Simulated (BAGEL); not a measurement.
**CH4AlBO (SMILES [BH]1O[CH2][AlH]1) at HF/3-21G (density fitting with qzvpp-jkfit)**

What is the energy change on altering one bond length of CH4AlBO at HF/3-21G (density fitting with qzvpp-jkfit)? 

Program for the calculation: BAGEL 1.2.2.

## Step 1: The molecule

The species is CH4AlBO (8 atoms), typed as a singlet with charge 0. SMILES: `[BH]1O[CH2][AlH]1`. The shape is that of a PBE0-D4/def2-TZVP optimisation.

Bond lengths: B1–O2 1.354 Å, O2–C3 1.471 Å, B1–Al4 2.126 Å, C3–Al4 2.001 Å, B1–H5 1.197 Å, C3–H6 1.093 Å, C3–H7 1.093 Å, Al4–H8 1.595 Å. Some angles: B1–O2–C3 113.3°, O2–B1–Al4 87.5°, O2–C3–Al4 89.4°, B1–Al4–C3 69.7°, O2–B1–H5 119.0°, Al4–B1–H5 153.4°, O2–C3–H6 107.9°, O2–C3–H7 107.9°, Al4–C3–H6 120.6°, Al4–C3–H7 120.6°.

## Step 2: A single-point energy at HF/3-21G (density fitting with qzvpp-jkfit)

input.json reads:

```json
{ "bagel": [

{
  "title": "molecule",
  "basis": "3-21g",
  "df_basis": "qzvpp-jkfit",
  "angstrom": true,
  "geometry": [
    { "atom": "B", "xyz": [      -1.072300,       0.609400,      -0.752500 ] },
    { "atom": "O", "xyz": [       0.094100,       1.140200,      -0.316600 ] },
    { "atom": "C", "xyz": [       0.936000,       0.178500,       0.411100 ] },
    { "atom": "Al", "xyz": [      -0.459100,      -1.226800,       0.125200 ] },
    { "atom": "H", "xyz": [      -1.836000,       1.303800,      -1.358300 ] },
    { "atom": "H", "xyz": [       1.122100,       0.583000,       1.409800 ] },
    { "atom": "H", "xyz": [       1.899300,       0.118800,      -0.102800 ] },
    { "atom": "H", "xyz": [      -0.592000,      -2.764000,       0.528500 ] }
  ]
},

{ "title": "hf" },

{ "title": "print", "file": "orbitals.molden", "orbitals": true }

]}
```

Run with:

```console
$ BAGEL_NUM_THREADS=1 BAGEL input.json > input.out
```

The program printed:

```text
* using 1 threads per process

  ===============================================================
  ===============================================================

  *** Geometry ***

  { "atom" : "B", "xyz" : [     -2.026353,      1.151599,     -1.422019 ] },
  { "atom" : "O", "xyz" : [      0.177823,      2.154666,     -0.598287 ] },
  { "atom" : "C", "xyz" : [      1.768784,      0.337316,      0.776866 ] },
  { "atom" : "Al", "xyz" : [     -0.867573,     -2.318316,      0.236594 ] },
  { "atom" : "H", "xyz" : [     -3.469537,      2.463825,     -2.566815 ] },
  { "atom" : "H", "xyz" : [      2.120462,      1.101710,      2.664136 ] },
  { "atom" : "H", "xyz" : [      3.589157,      0.224499,     -0.194264 ] },
  { "atom" : "H", "xyz" : [     -1.118718,     -5.223203,      0.998720 ] },

  Number of auxiliary basis functions:      427

  Since a DF basis is specified, we compute 2- and 3-index integrals:
    o Being stored without compression. Storage requirement is 0.008 GB

  Number of basis functions:       48
  Number of electrons      :       36

    * METHOD: MOLECULE                             0.13

  *** RHF ***

  === Nuclear Repulsion ===
   130.5147300212

      * DIIS with orbital gradients will be used.

  === RHF iteration (3-21g) ===
      0       -379.42792700          0.02194218           0.02
      1       -379.49198965          0.01506574           0.02
      2       -379.52504745          0.00213253           0.02
      3       -379.52658852          0.00046359           0.02
      4       -379.52666451          0.00013975           0.02
      5       -379.52667593          0.00002627           0.02
      6       -379.52667645          0.00000847           0.02
      7       -379.52667650          0.00000234           0.02
      8       -379.52667650          0.00000072           0.02
      9       -379.52667650          0.00000023           0.02
     10       -379.52667650          0.00000014           0.02
     11       -379.52667650          0.00000004           0.02
     12       -379.52667650          0.00000001           0.02
     13       -379.52667650          0.00000001           0.02
    * SCF iteration converged.

    * Permanent dipole moment:
           (   -0.127833,     0.848225,    -0.325663) a.u.

    * METHOD: HF                                   0.43

    * METHOD: PRINT                                0.01

  ===============================================================
```

Run time: 0.68 s. Hardware: 1 thread of Arm Neoverse V1, shared host.

## Step 3: The distorted shape, same level

input.json reads:

```json
{ "bagel": [

{
  "title": "molecule",
  "basis": "3-21g",
  "df_basis": "qzvpp-jkfit",
  "angstrom": true,
  "geometry": [
    { "atom": "B", "xyz": [      -0.912820,       2.454042,      -1.236461 ] },
    { "atom": "O", "xyz": [       0.253580,       2.984842,      -0.800561 ] },
    { "atom": "C", "xyz": [       1.095480,       2.023142,      -0.072861 ] },
    { "atom": "Al", "xyz": [      -0.299620,       0.617842,      -0.358761 ] },
    { "atom": "H", "xyz": [      -1.676520,       3.148442,      -1.842261 ] },
    { "atom": "H", "xyz": [       1.281580,       2.427642,       0.925839 ] },
    { "atom": "H", "xyz": [       2.058780,       1.963442,      -0.586761 ] },
    { "atom": "H", "xyz": [      -0.592000,      -2.764000,       0.528500 ] }
  ]
},

{
  "title": "hf"
},

{
  "title": "print",
  "file": "orbitals.molden",
  "orbitals": true
}

]}
```

Run with:

```console
$ BAGEL_NUM_THREADS=1 BAGEL input.json > input.out
```

The program printed:

```text
* using 1 threads per process

  ===============================================================
  ===============================================================

  *** Geometry ***

  { "atom" : "B", "xyz" : [     -1.724980,      4.637467,     -2.336573 ] },
  { "atom" : "O", "xyz" : [      0.479197,      5.640534,     -1.512841 ] },
  { "atom" : "C", "xyz" : [      2.070157,      3.823184,     -0.137687 ] },
  { "atom" : "Al", "xyz" : [     -0.566200,      1.167552,     -0.677960 ] },
  { "atom" : "H", "xyz" : [     -3.168164,      5.949693,     -3.481369 ] },
  { "atom" : "H", "xyz" : [      2.421835,      4.587579,      1.749582 ] },
  { "atom" : "H", "xyz" : [      3.890530,      3.710368,     -1.108818 ] },
  { "atom" : "H", "xyz" : [     -1.118718,     -5.223203,      0.998720 ] },

  Number of auxiliary basis functions:      427

  Since a DF basis is specified, we compute 2- and 3-index integrals:
    o Being stored without compression. Storage requirement is 0.008 GB

  Number of basis functions:       48
  Number of electrons      :       36

    * METHOD: MOLECULE                             0.13

  *** RHF ***

  === Nuclear Repulsion ===
   127.1297989820

      * DIIS with orbital gradients will be used.

  === RHF iteration (3-21g) ===
      0       -379.20938851          0.02199677           0.02
      1       -379.30950882          0.01509385           0.02
      2       -379.35043148          0.00258433           0.02
      3       -379.35326772          0.00080584           0.02
      4       -379.35365466          0.00033021           0.02
      5       -379.35373853          0.00007651           0.02
      6       -379.35374301          0.00002062           0.02
      7       -379.35374333          0.00000558           0.02
      8       -379.35374335          0.00000290           0.02
      9       -379.35374335          0.00000114           0.02
     10       -379.35374335          0.00000042           0.02
     11       -379.35374335          0.00000017           0.02
     12       -379.35374335          0.00000005           0.02
     13       -379.35374335          0.00000002           0.02
     14       -379.35374335          0.00000001           0.02
    * SCF iteration converged.

    * Permanent dipole moment:
           (   -0.301441,    -0.874380,     0.113275) a.u.

    * METHOD: HF                                   0.47

    * METHOD: PRINT                                0.01

  ===============================================================
```

Wall time 0.74 s (1 thread of Arm Neoverse V1, shared host).

## Step 4: Summary of results

Level: HF/3-21G (density fitting with qzvpp-jkfit).

```
                                                          quantity          value
                                         first shape: total energy  -379.52668 Eh
                                        first shape: dipole moment         2.33 D
                                          first shape: HOMO energy       -9.34 eV
                                          first shape: LUMO energy        0.71 eV
                                        first shape: HOMO–LUMO gap       10.06 eV
                                     distorted shape: total energy  -379.35374 Eh
                                    distorted shape: dipole moment         2.37 D
                                      distorted shape: HOMO energy       -7.18 eV
                                      distorted shape: LUMO energy       -0.62 eV
                                    distorted shape: HOMO–LUMO gap        6.55 eV
energy change with the Al4–H8 bond stretched from 1.595 to 3.509 Å       4.706 eV
```

What this shows: One bond (distorted shape) is far stretched, which a spin-restricted single reference describes badly; a broken-symmetry solution may lie lower. With the Al4–H8 bond stretched from 1.595 to 3.509 Å the energy rises by 4.71 eV (454 kJ/mol). The first shape isn't relaxed at this level, so the change isn't measured from a minimum. A restricted reference can't describe the breaking bond well at this length.
